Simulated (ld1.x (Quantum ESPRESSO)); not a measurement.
**Zinc: generating and testing a PAW potential**

Do these settings give a usable potential? It is generated, then checked for transferability, scattering, ghosts and hardness.

Program: ld1.x (Quantum ESPRESSO) 7.5. Reference atom: PBE, scalar-relativistic, spherical and spin-unpolarised. All values are calculated.

## Step 1: The design

The settings as typed:

```json
{"element": "zinc (Zn, Z = 30)", "type": "PAW", "frozen core": "[Ne]", "valence charge": "20", "reference configuration": "3s2 3p6 3d10 4s2 4p0", "partial waves": "3s (bound): rcut 1.00, rcutus 1.35 bohr; 4s (bound): rcut 1.00, rcutus 1.35 bohr; 3p (bound): rcut 1.10, rcutus 1.50 bohr; 4p (bound, empty): rcut 1.10, rcutus 1.50 bohr; 3d (bound): rcut 1.30, rcutus 1.45 bohr; 3d channel at 3.85 Ry: rcut 1.30, rcutus 1.45 bohr", "local potential": "all-electron potential smoothed inside 1.25 bohr (lloc = -1)", "core correction": "Bessel-smoothed model core, default radius (core density twice the valence density)", "augmentation charge": "PSQ, inside the norm-conserving radii"}
```

An earlier all-electron run gives the scale for the radii.

All-electron outer shells of the reference configuration (PBE, scalar-relativistic, ld1.x):

```tsv
shell	level (eV)	outermost node (bohr)	outermost maximum (bohr)
2s	-1158.33	0.07	0.19
2p	-1004.03	–	0.15
3s	-129.23	0.28	0.59
3p	-83.40	0.25	0.59
3d	-10.14	–	0.57
4s	-5.98	0.85	2.09
4p	-1.12	0.92	3.08
```

## Step 2: Generating the potential

Input file Zn.in:

```
 &input
   title='Zn', zed=30., rel=1, dft='PBE', iswitch=3,
   config='[Ar] 3d10 4s2 4p0',
   nld=3, rlderiv=1.65, eminld=-11.0, emaxld=5.0, deld=0.04
 /
 &inputp
   pseudotype=3, lpaw=.true., tm=.true., lloc=-1, rcloc=1.25,
   nlcc=.true., new_core_ps=.true.,
   which_augfun='PSQ', rmatch_augfun_nc=.true.,
   file_pseudopw='Zn.UPF', file_wfcaegen='ae.wfc', file_wfcncgen='nc.wfc', file_beta='beta', file_chi='chi', file_wfcusgen='us.wfc'
 /
6
3S  1  0   2.00   0.00  1.00  1.35  0.0
4S  2  0   2.00   0.00  1.00  1.35  0.0
3P  2  1   6.00   0.00  1.10  1.50  0.0
4P  3  1   0.00   0.00  1.10  1.50  0.0
3D  3  2  10.00   0.00  1.30  1.45  0.0
3D  3  2   0.00   3.85  1.30  1.45  0.0
 &test
   configts(1)='3s2 3p6 3d10 4s2 4p0'
 /
```

Started as:

```
ld1.x < Zn.in > Zn.out
```

The output, Zn.out (without the banner and most projector matrices):

```text
     Program LD1 v.7.5
     --------------------------- All-electron run ----------------------------

     Zn
     scalar relativistic calculation

     atomic number is 30.00
     dft =PBE   lsd =0 sic =0 latt =0  beta=0.20 tr2=1.0E-14
     Exchange-correlation= PBE
                           (   1   4   3   4   0   0   0)
     mesh =1201 r(mesh) =  99.36527 a.u. xmin = -7.00 dx = 0.01250
     1 Ry =  13.60569312 eV, c = 137.03599908

     n l     nl                  e(Ry)          e(Ha)          e(eV)
     1 0     1S 1( 2.00)      -700.1289      -350.0645     -9525.7391
     2 0     2S 1( 2.00)       -85.1358       -42.5679     -1158.3320
     2 1     2P 1( 6.00)       -73.7947       -36.8974     -1004.0284
     3 0     3S 1( 2.00)        -9.4984        -4.7492      -129.2320
     3 1     3P 1( 6.00)        -6.1299        -3.0650       -83.4022
     3 2     3D 1(10.00)        -0.7453        -0.3726       -10.1401
     4 0     4S 1( 2.00)        -0.4394        -0.2197        -5.9784
     4 1     4P 1( 0.00)        -0.0820        -0.0410        -1.1157

     final scf error:  2.0E-15 reached in  27 iterations

     Etot =   -3592.040867 Ry,   -1796.020433 Ha,  -48872.205716 eV

     Ekin =    3649.231452 Ry,    1824.615726 Ha,   49650.323265 eV
     Encl =   -8655.752198 Ry,   -4327.876099 Ha, -117767.508157 eV
     Eh   =    1557.506062 Ry,     778.753031 Ha,   21190.949512 eV
     Exc  =    -143.026182 Ry,     -71.513091 Ha,   -1945.970336 eV

     normalization and overlap integrals

     s(1S/1S) =  1.000000  <r> =   0.0503  <r2> =    0.0034  r(max) =   0.0329
     s(2S/2S) =  1.000000  <r> =   0.2262  <r2> =    0.0604  r(max) =   0.1894
     s(2P/2P) =  1.000000  <r> =   0.1983  <r2> =    0.0482  r(max) =   0.1513
     s(3S/3S) =  1.000000  <r> =   0.6810  <r2> =    0.5360  r(max) =   0.5908
     s(3P/3P) =  1.000000  <r> =   0.7133  <r2> =    0.6015  r(max) =   0.5908
     s(3D/3D) =  1.000000  <r> =   0.9115  <r2> =    1.1324  r(max) =   0.5691
     s(4S/4S) =  1.000000  <r> =   2.6547  <r2> =    8.2934  r(max) =   2.0882
     s(4P/4P) =  1.000000  <r> =   4.3426  <r2> =   23.2889  r(max) =   3.0765

     ------------------------ End of All-electron run ------------------------

     --------------------- Generating PAW atomic setup --------------------

      Generating local potential from pseudized AE potential:
      Matching radius rcloc =   1.2500

      Local pseudo, rcloc= 1.251 Estimated cut-off energy=    15.94 Ry

      Computing core charge for nlcc:

       r > 0.31 : true rho core
      Core charge pseudized with two Bessel functions
      Integrated core pseudo-charge :   7.67
      Wfc-us  3S rcutus= 1.348  Estimated cut-off energy=    30.99 Ry
      Wfc-us  4S rcutus= 1.348  Estimated cut-off energy=    63.96 Ry
      Wfc-us  3P rcutus= 1.490  Estimated cut-off energy=    39.30 Ry
      Wfc-us  4P rcutus= 1.490  Estimated cut-off energy=    74.49 Ry
      Wfc-us  3D rcutus= 1.453  Estimated cut-off energy=    55.43 Ry
      Wfc-us  3D rcutus= 1.453  Estimated cut-off energy=    48.16 Ry

     Required augmentation: PSQ   radius:    1.500000

     Q pseudized with Bessel functions
     Expected ecutrho=     279.8013 due to l1=  1   l2=  2

     Estimated PAW energy = -549.860730 Ryd

     The PAW screened D coefficients
    -2.19396     2.64575     0.00000     0.00000     0.00000     0.00000
     2.64575     1.13572     0.00000     0.00000     0.00000     0.00000
     0.00000     0.00000    -5.37256    -0.02241     0.00000     0.00000
     0.00000     0.00000    -0.02241    -0.63321     0.00000     0.00000
     0.00000     0.00000     0.00000     0.00000    -1.84962     0.02437
     0.00000     0.00000     0.00000     0.00000     0.02437     0.81562

     The PAW descreened D coefficients (US)
     0.06248    -1.27769     0.00000     0.00000     0.00000     0.00000
    -1.27769    -2.94506     0.00000     0.00000     0.00000     0.00000
     0.00000     0.00000     3.85670    -0.66368     0.00000     0.00000
     0.00000     0.00000    -0.66368    -7.85554     0.00000     0.00000
     0.00000     0.00000     0.00000     0.00000     5.55006     4.50436
     0.00000     0.00000     0.00000     0.00000     4.50436     3.55689

     ------------------- End of pseudopotential generation -------------------

     [... the all-electron block is printed once more ...]


     Computing logarithmic derivative in   1.65711
     Computing logarithmic derivative in   1.65711
     Computing the partial wave expansion
     R is outside the sphere for l=    0 j= 0.00
     R is outside the sphere for l=    0 j= 0.00
     R is outside the sphere for l=    1 j= 0.00
     R is outside the sphere for l=    1 j= 0.00
     R is outside the sphere for l=    2 j= 0.00
     R is outside the sphere for l=    2 j= 0.00

     ---------------------- Testing the pseudopotential ----------------------

     Zn
     scalar relativistic calculation

     atomic number is 30.00   valence charge is 20.00
     dft = SLA  PW   PBX  PBC   lsd =0 sic =0 latt =0  beta=0.20 tr2=1.0E-14
     mesh =1201 r(mesh) =  99.36527 xmin = -7.00 dx = 0.01250

     n l     nl             e AE (Ry)        e PS (Ry)    De AE-PS (Ry)
     1 0     3S   1( 2.00)       -9.49837       -9.49834       -0.00003
     2 1     3P   1( 6.00)       -6.12995       -6.12992       -0.00003
     3 2     3D   1(10.00)       -0.74529       -0.74527       -0.00002
     2 0     4S   1( 2.00)       -0.43941       -0.43940       -0.00000
     3 1     4P   1( 0.00)       -0.08200       -0.08199       -0.00001

     eps = 2.7E-15  iter =  6

     Etot =   -3592.040867 Ry,   -1796.020433 Ha,  -48872.205716 eV
     Etotps =  -549.860732 Ry,    -274.930366 Ha,   -7481.236373 eV

     Ekin =     502.494555 Ry,     251.247277 Ha,    6836.786710 eV
     Encl =   -1311.984513 Ry,    -655.992257 Ha,  -17850.458668 eV
     Ehrt =     402.655516 Ry,     201.327758 Ha,    5478.407387 eV
     Ecxc =    -143.026289 Ry,     -71.513145 Ha,   -1945.971802 eV
     (Ecc =     -48.502095 Ry,     -24.251048 Ha,    -659.904626 eV)

     ---------------------- End of pseudopotential test ----------------------
```

Run time: 0.97 s. Hardware: 1 thread of Neoverse-V1, shared host. (Generation and the later configuration tests together.)

Partial waves on a coarse radial grid (AE all-electron, PS pseudo):

```tsv
r (bohr)	4s AE	4s PS
0.075	-0.0339	0.2316
0.150	-0.1680	0.4415
0.225	-0.0893	0.6111
0.300	0.0624	0.7262
0.375	0.1905	0.7797
0.450	0.2619	0.7713
0.525	0.2763	0.7072
0.600	0.2464	0.5990
0.675	0.1866	0.4613
0.750	0.1096	0.3097
0.825	0.0245	0.1582
0.900	-0.0621	0.0177
0.975	-0.1461	-0.1052
1.050	-0.2248	-0.2081
1.125	-0.2969	-0.2922
1.200	-0.3616	-0.3611
1.275	-0.4188	-0.4188
1.350	-0.4686	-0.4686
1.425	-0.5114	-0.5114
1.500	-0.5476	-0.5476
1.575	-0.5777	-0.5777
1.650	-0.6022	-0.6022
1.725	-0.6217	-0.6217
1.800	-0.6366	-0.6366
1.875	-0.6474	-0.6474
1.950	-0.6546	-0.6546
```

## Step 3: Testing the new file in other configurations

Input file Zn.test.in:

```
 &input
   title='Zn', zed=30., rel=1, dft='PBE', iswitch=2,
   config='[Ar] 3d10 4s2 4p0'
 /
 &test
   file_pseudo='Zn.UPF', nconf=8,
   configts(1)='3s2 3p6 3d10 4s2 4p0',
   configts(2)='3s2 3p6 3d10 4s1 4p0',
   configts(3)='3s2 3p6 3d10 4s0 4p0',
   configts(4)='3s2 3p6 3d9 4s0 4p0',
   configts(5)='3s2 3p6 3d10 4s1 4p1',
   configts(6)='3s2 3p6 3d8 4s0 4p0',
   configts(7)='3s1 3p6 3d10 4s2 4p0',
   configts(8)='3s2 3p5 3d10 4s2 4p0'
 /
```

Started as:

```
ld1.x < Zn.test.in > Zn.test.out
```

Zn.test.out, the pseudopotential blocks:

```text
     ---------------------- Testing the pseudopotential ----------------------

     Zn
     scalar relativistic calculation

     atomic number is 30.00   valence charge is 20.00
     dft =SLA  PW   PBX  PBC   lsd =0 sic =0 latt =0  beta=0.20 tr2=1.0E-14
     mesh =1201 r(mesh) =  99.36527 xmin = -7.00 dx = 0.01250

     n l     nl             e AE (Ry)        e PS (Ry)    De AE-PS (Ry)
     1 0     3S   1( 2.00)       -9.49837       -9.49834       -0.00003
     2 1     3P   1( 6.00)       -6.12995       -6.12992       -0.00003
     3 2     3D   1(10.00)       -0.74529       -0.74527       -0.00002
     2 0     4S   1( 2.00)       -0.43941       -0.43940       -0.00000
     3 1     4P   1( 0.00)       -0.08200       -0.08199       -0.00001

     eps = 2.9E-15  iter =  6

     Etot =   -3592.040867 Ry,   -1796.020433 Ha,  -48872.205716 eV
     Etotps =  -549.860732 Ry,    -274.930366 Ha,   -7481.236373 eV

     Ekin =     502.494555 Ry,     251.247277 Ha,    6836.786710 eV
     Encl =   -1311.984513 Ry,    -655.992257 Ha,  -17850.458669 eV
     Ehrt =     402.655516 Ry,     201.327758 Ha,    5478.407387 eV
     Ecxc =    -143.026289 Ry,     -71.513145 Ha,   -1945.971802 eV
     (Ecc =     -48.502095 Ry,     -24.251048 Ha,    -659.904626 eV)

     ---------------------- End of pseudopotential test ----------------------
```

7 tests gave no usable energy difference (3s2 3p6 3d10 4s1 4p0; 3s2 3p6 3d10 4s0 4p0; 3s2 3p6 3d9 4s0 4p0; 3s2 3p6 3d10 4s1 4p1; others); the test run stopped with "negative norm?".

## Step 4: Logarithmic derivatives

Taken from the files of the generation run. The phase is arctan(r·u′/u) with u = r·R, unwrapped, with energies in Ry. A pole is an energy at which the radial function vanishes at the test radius. The pseudo phase is shifted by a multiple of π to meet the all-electron one at the reference energy. Levels narrower than the energy grid can be missing from the poles. Left out: s, where the overlap operator is not positive , so their phases aren't trusted. The last column is the largest difference on the grid between −1 and +1 Ry.

| channel | radius (bohr) | reference (Ry) | poles AE | poles PS | window around the reference with phases within 0.05 rad (Ry) | largest difference near zero (rad) |
| --- | --- | --- | --- | --- | --- | --- |
| p | 1.66 | -0.08 | -5.94 | -5.94 | below 1.6 | 0.010 |
| d | 1.66 | -0.75 | -0.20 | -0.19 | the whole range | 0.004 |

Phases (rad) along the scan:

```tsv
E (Ry)	p AE	p PS	d AE	d PS
-11.00	1.373	1.369	1.392	1.395
-10.52	1.367	1.363	1.388	1.392
-10.04	1.360	1.356	1.384	1.388
-9.56	1.352	1.348	1.380	1.383
-9.08	1.343	1.339	1.375	1.379
-8.60	1.331	1.327	1.370	1.373
-8.12	1.316	1.311	1.364	1.368
-7.64	1.293	1.288	1.358	1.362
-7.16	1.251	1.245	1.351	1.355
-6.68	1.126	1.118	1.343	1.347
-6.20	-1.036	-1.038	1.334	1.339
-5.72	-1.667	-1.669	1.325	1.329
-5.24	-1.745	-1.748	1.313	1.318
-4.76	-1.782	-1.786	1.300	1.305
-4.28	-1.808	-1.812	1.284	1.289
-3.80	-1.832	-1.835	1.264	1.270
-3.32	-1.854	-1.858	1.239	1.245
-2.84	-1.878	-1.882	1.204	1.210
-2.36	-1.905	-1.908	1.149	1.156
-1.88	-1.937	-1.939	1.050	1.057
-1.40	-1.974	-1.976	0.783	0.792
-0.92	-2.021	-2.022	-0.473	-0.471
-0.44	-2.081	-2.081	-1.433	-1.432
0.04	-2.162	-2.162	-1.651	-1.648
0.52	-2.275	-2.276	-1.750	-1.747
1.00	-2.440	-2.450	-1.819	-1.815
1.48	-2.688	-2.724	-1.880	-1.876
1.96	-3.043	-3.134	-1.943	-1.939
2.44	-3.457	-3.605	-2.017	-2.014
2.92	-3.815	-3.980	-2.112	-2.110
3.40	-4.067	-4.224	-2.245	-2.244
3.88	-4.234	-4.382	-2.444	-2.444
4.36	-4.349	-4.491	-2.752	-2.750
4.84	-4.430	-4.570	-3.185	-3.171
```

## Step 5: Cutoff and ghost test in a Bessel basis

A separate test, outside the generator: the pseudo-atom's Hamiltonian at the reference potential is diagonalised in spherical Bessel functions j_l(qr) that vanish at 20 bohr, with q² up to the cutoff.

No cutoffs are read. The overlap operator is not positive in s (lowest eigenvalue -0.275), so the test is not defined there. The ghost test is not conclusive.

## Step 6: Results

| quantity | value |
| --- | --- |
| cutoffs | not determined |
| bound ghosts | not determined |
| configuration tests | no usable energy difference |
| largest phase difference near zero energy, channels read | 0.010 rad |
| lowest eigenvalue of the overlap (Bessel basis) | -0.275 (s) |
| density cutoff estimated by the generator | 280 Ry |

In words: The overlap operator is not positive definite in s, so a plane-wave run would break down once the basis is large enough. The test run broke off, so later configurations gave nothing; no test gave an energy difference. No cutoffs are read. Ghosts could not be judged. Near zero energy the phases of the channels with partial waves that could be evaluated agree within 0.010 rad. These are tests on the free atom; a crystal test is still owed.
